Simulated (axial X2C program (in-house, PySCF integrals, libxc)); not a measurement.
**CnO⁻: bond curves with and without spin–orbit coupling**

Aim: find the lowest determinant of CnO⁻, scan the bond at several levels and fit the constants, once spin-free and once with spin–orbit coupling.

Method: all-electron X2C, Cn dyall-av2z, O dyall-av2z; program: an in-house X2C program for linear molecules on PySCF integrals.

All values are calculated.

## (1) The job

Contents of task.json:

```json
{"zs": [112, 8], "q": -1, "bas": ["dyall-av2z", "dyall-av2z"], "levels": ["PBE0", "HF", "TPSS", "TPSSh"], "cc": false, "r0": 1.94, "npts": 10, "nst": 2, "ntry": 6, "opt": {"gaunt": 0}}
```

Keys: zs atomic numbers; q charge; bas basis sets; levels methods (HF also brings MP2); cc coupled cluster on or off; r0 starting distance in Å; npts points asked for on the curve; nst determinants followed; ntry starts of the search; gaunt Gaunt term on or off.

Started as:

```
python so2c_b.py task.json out
```

Spin-free means the one-electron spin-free X2C Hamiltonian; two-component (2c) means X2C with spin–orbit coupling and atomic mean-field two-electron Coulomb terms, the Gaunt term switched off. Basis: Cn dyall-av2z contracted to [13s15p12d8f], O dyall-av2z contracted to [6s6p2d]; Gaussian nuclei, density fitting. Masses: Cn 285.000 u, O 15.995 u.

Notation: σ, π±, δ± give the projection m of an orbital's angular momentum (0, ±1, ±2), α and β its spin, Λ and M_S the sums; ω is the projection of a spinor's total angular momentum and Ω the sum. Logs are in hartree.

The results follow Hamiltonian by Hamiltonian and level by level.

## (2) Which state to follow

PBE0 moves the distance from 1.940 Å to 2.026 Å and compares determinants there.

Spin-free determinants:

```tsv
ΔE (eV)	state	open shells
0.00	M_S = 1/2, Λ = 0	beyond closed shells: σα
0.86	M_S = 1/2, Λ = 1	beyond closed shells: π+α, π+β, π-α
2.43	M_S = 3/2, Λ = 2	beyond closed shells: σα, 2 × π+α, π+β, π-α
2.43	M_S = 3/2, Λ = 0	beyond closed shells: σα, π+α, π+β, 2 × π-α
2.46	M_S = 1/2, Λ = 2	beyond closed shells: σα, π+α, 2 × π+β, π-α
2.49	M_S = 3/2, Λ = 1	beyond closed shells: 2 × σα, π+α, π+β, π-α
2.80	M_S = 1/2, Λ = 1	beyond closed shells: π+α
```

Two-component determinants:

```csv
ΔE (eV),state,open shells
0.00,Ω = 1/2,excess of +ω over −ω: ω = 1/2
0.64,Ω = 3/2,excess of +ω over −ω: ω = 3/2
2.33,Ω = 5/2,"excess of +ω over −ω: 2 × ω = 1/2, ω = 3/2"
2.57,Ω = 1/2,"excess of +ω over −ω: 2 × ω = -1/2, ω = 3/2"
2.59,Ω = 7/2,"excess of +ω over −ω: ω = 1/2, 2 × ω = 3/2"
2.61,Ω = 3/2,excess of +ω over −ω: ω = 3/2
2.87,Ω = 5/2,"excess of +ω over −ω: ω = -1/2, 2 × ω = 3/2"
```

## (3) PBE0, spin-free

State followed: M_S = 1/2, Λ = 0 (beyond closed shells: σα). The scan is laid around 2.026 Å, a first estimate of the minimum, and this SCF restarts from the orbitals of the search.

The SCF at the reference distance of 2.026 Å:

```text
spin-free X2C-1e  PBE0
basis functions 208  fitting functions 1117  grid points 5078
iter        total energy     max residual
   1     -47101.715930989     8.23e-06
   2     -47101.715930987     1.75e-05
converged
one-electron -63803.01946526  Coulomb 17193.73620492  exact exchange -177.81045060  xc functional -548.65123336  nuclear repulsion 234.02901332
```

Along the bond, energies from the lowest point:

```
R (Å)  E (eV)  μ (D)  HOMO (eV)  LUMO (eV)  iterations
1.763  1.3549  -2.35       0.38       2.42          14
1.844  0.7353  -3.28       0.10       2.45          13
1.904  0.4472  -3.87      -0.11       2.46          13
1.965  0.2599  -4.39      -0.32       2.47          13
2.026  0.1420  -4.85      -0.41       2.48           2
2.097  0.0617  -5.34      -0.34       2.48          13
2.168  0.0202  -5.80      -0.28       2.49          12
2.259  0.0004  -6.37      -0.20       2.49          11
2.314  0.0000  -6.70      -0.15       2.48          16
2.370  0.0056  -7.05      -0.10       2.47          11
2.429  0.0163  -7.42      -0.05       2.46          11
2.533  0.0434  -8.06       0.05       2.44          11
```

Dipoles are positive if O is the positive end and refer to the centre of mass.

Outer orbitals at the reference distance:

| symmetry | occupied | ε (eV) | atomic character |
| --- | --- | --- | --- |
| σβ | yes | -17.10 | 81% O s, 8% Cn d, 4% Cn p |
| σα | yes | -6.39 | 48% O p, 27% Cn d, 17% Cn s |
| π-α | yes | -4.98 | 87% Cn d, 12% O p |
| π+α | yes | -4.98 | 87% Cn d, 12% O p |
| σα | yes | -4.85 | 47% Cn s, 44% Cn d, 6% O p |
| π-β | yes | -4.85 | 89% Cn d, 10% O p |
| π+β | yes | -4.85 | 89% Cn d, 10% O p |
| σβ | yes | -4.83 | 68% Cn s, 20% O p, 5% Cn d |
| σβ | yes | -4.64 | 74% Cn d, 19% O p, 5% O s |
| δ-α | yes | -4.46 | 100% Cn d |
| δ+α | yes | -4.46 | 100% Cn d |
| δ+β | yes | -4.43 | 100% Cn d |
| δ-β | yes | -4.43 | 100% Cn d |
| π+α | yes | -0.91 | 80% O p, 12% Cn d, 6% Cn p |
| π-α | yes | -0.91 | 80% O p, 12% Cn d, 6% Cn p |
| σα | yes | -0.52 | 40% O p, 21% Cn p, 21% Cn d |
| π+β | yes | -0.41 | 80% O p, 11% Cn d, 7% Cn p |
| π-β | yes | -0.41 | 80% O p, 11% Cn d, 7% Cn p |
| σα | no | 2.48 | 98% Cn p |
| π+α | no | 2.52 | 99% Cn p |
| π-α | no | 2.52 | 99% Cn p |
| π+β | no | 2.53 | 99% Cn p |

PBE0 fields in the half plane through the axis: z from -2.4 to 4.2 Å across, distance from the axis 0.15 to 2.25 Å upwards; Cn lies at z = 0 and O at z = 2.026 Å; the ELF is damped to zero where the density is low.

log10 density (e/bohr³). Ten even steps from ' ' (-4.49 ) to '@' (2.11 ):
```
  ......::::::::::::::::::..............      
......::::::--------::::::::::::::::......    
..::::::------------------------::::::......  
..::::----============--------------::::....  
::::----====++++++++==============----::::....
::::----==++++******++++==++++++++==----::....
::----====++**######**++++++****++++==--::....
::----==++++**%%@@%%**++++****##**++==--::::..
```

ELF. Ten even steps from '0' (0.00 ) to '9' (0.87 ):
```
00000111110000000000000
00112222221000111100000
12233344332101233210000
23444455443212465421000
35555555554213787631000
45655566665326999742000
56665565556438999852000
56655556666448227862000
```

Re = 2.289 Å, ωe = 198.0 cm⁻¹, ωexe = 1.79 cm⁻¹, Be = 0.2124 cm⁻¹, De = 0.598 eV, μ = -6.55 D.

## (4) HF, spin-free

Output at 2.026 Å:

```text
spin-free X2C-1e  HF
basis functions 208  fitting functions 1117  grid points 5078
iter        total energy     max residual
   1     -47086.496049444     3.47e+00
   2     -47086.555178997     2.04e-02
   3     -47086.558442665     6.13e-03
   4     -47086.559593856     6.23e-03
   5     -47086.560092318     3.44e-03
   6     -47086.560629950     1.05e-03
   7     -47086.560709721     4.71e-04
   8     -47086.560727903     2.98e-04
   9     -47086.560733123     1.58e-04
  10     -47086.560735325     5.39e-05
  11     -47086.560735927     3.90e-05
  12     -47086.560736093     2.24e-05
  13     -47086.560736121     1.79e-05
  14     -47086.560736132     8.48e-06
  15     -47086.560736136     2.86e-06
  16     -47086.560736137     6.31e-07
converged
one-electron -63805.75682949  Coulomb 17196.59601963  exact exchange -711.42893960  xc functional 0.00000000  nuclear repulsion 234.02901332
```

No constants are quoted: the lowest point is the long end of the scan.

## (5) TPSS, spin-free

Output at 2.026 Å:

```text
spin-free X2C-1e  TPSS
basis functions 208  fitting functions 1117  grid points 5078
iter        total energy     max residual
   1     -47100.635316771     5.36e-01
   2     -47100.636734182     1.15e-02
   3     -47100.618631017     3.97e-02
   4     -47100.630131093     3.32e-02
   5     -47100.638981566     5.89e-03
   6     -47100.639314626     1.09e-03
   7     -47100.639322718     2.12e-04
   8     -47100.639323392     3.46e-05
   9     -47100.639323432     2.58e-05
  10     -47100.639323440     1.96e-05
  11     -47100.639323443     3.74e-06
  12     -47100.639323443     6.44e-07
converged
one-electron -63799.27853951  Coulomb 17189.91773287  exact exchange 0.00000000  xc functional -725.30753012  nuclear repulsion 234.02901332
```

Re = 2.207 Å, ωe = 284.4 cm⁻¹, ωexe = 5.89 cm⁻¹, Be = 0.2285 cm⁻¹, De = 0.752 eV, μ = -5.84 D.

## (6) TPSSh, spin-free

The SCF at the reference distance of 2.026 Å:

```text
spin-free X2C-1e  TPSSh
basis functions 208  fitting functions 1117  grid points 5078
iter        total energy     max residual
   1     -47099.986833992     4.39e-01
   2     -47099.987957519     8.69e-03
   3     -47099.986972218     9.19e-03
   4     -47099.988415622     1.97e-03
   5     -47099.988377584     3.27e-03
   6     -47099.988476959     2.24e-04
   7     -47099.988477476     5.22e-05
   8     -47099.988477545     1.69e-05
   9     -47099.988477557     9.02e-06
  10     -47099.988477559     2.32e-06
  11     -47099.988477559     1.34e-06
converged
one-electron -63800.56152117  Coulomb 17191.22372291  exact exchange -71.11784842  xc functional -653.56184420  nuclear repulsion 234.02901332
```

Re = 2.243 Å, ωe = 245.1 cm⁻¹, ωexe = 4.4 cm⁻¹, Be = 0.2213 cm⁻¹, De = 0.655 eV, μ = -6.16 D.

## (7) MP2, spin-free

Correlated methods: 19 electrons correlated (frozen shells, counted by type: Cn 6 s, 5 p, 3 d, 2 f; O 1 s), 185 virtual spinors in MP2.

MP2: No constants are quoted: the lowest point is the long end of the scan.

## (8) A higher determinant, spin-free

State: M_S = 1/2, Λ = 1 (beyond closed shells: π+α, π+β, π-α).

Output at the reference distance:

```text
spin-free X2C-1e  PBE0
basis functions 208  fitting functions 1117  grid points 5078
iter        total energy     max residual
   1     -47101.684431138     1.00e-05
   2     -47101.684431143     1.38e-05
   3     -47101.684431146     4.77e-06
   4     -47101.684431148     4.02e-06
converged
one-electron -63804.12722739  Coulomb 17194.87872830  exact exchange -177.81725708  xc functional -548.64768830  nuclear repulsion 234.02901332
```

```
R (Å)  E above the lowest PBE0 point (eV)
1.904                               1.714
1.965                               1.312
2.026                               0.999
2.097                               0.720
2.168                               0.514
2.259                               0.331
2.314                               0.256
2.370                               0.199
2.429                               0.159
```

No constants are quoted: the lowest point is the long end of the scan.

## (9) The spin-free curves together

Energy (eV) of the followed determinant, spin-free, from each level's lowest point:

```
R (Å)   PBE0     HF    MP2   TPSS  TPSSh
1.763  1.355  2.461  1.227  1.434  1.430
1.844  0.735  1.783  0.699  0.765  0.775
1.904  0.447  1.408  0.506  0.448  0.465
1.965  0.260  1.103  0.388  0.241  0.262
2.026  0.142  0.852  0.298  0.113  0.135
2.097  0.062  0.616  0.210  0.032  0.050
2.168  0.020  0.432  0.138  0.000  0.011
2.259  0.000  0.255  0.068  0.002  0.000
2.314  0.000  0.177  0.039  0.016  0.007
2.370  0.006  0.112  0.018  0.038  0.020
2.429  0.016  0.060  0.005  0.064  0.039
2.533  0.043  0.000  0.000  0.115  0.079
```

(Continued in part 2 of 2.)

Time and hardware: 13 timed runs behind this (inputs of 2 atoms) took 7.5 to 68 s of wall time each (median 13 s), on one thread of Arm Neoverse V1. The hosts were shared with other jobs, which can slow a run.
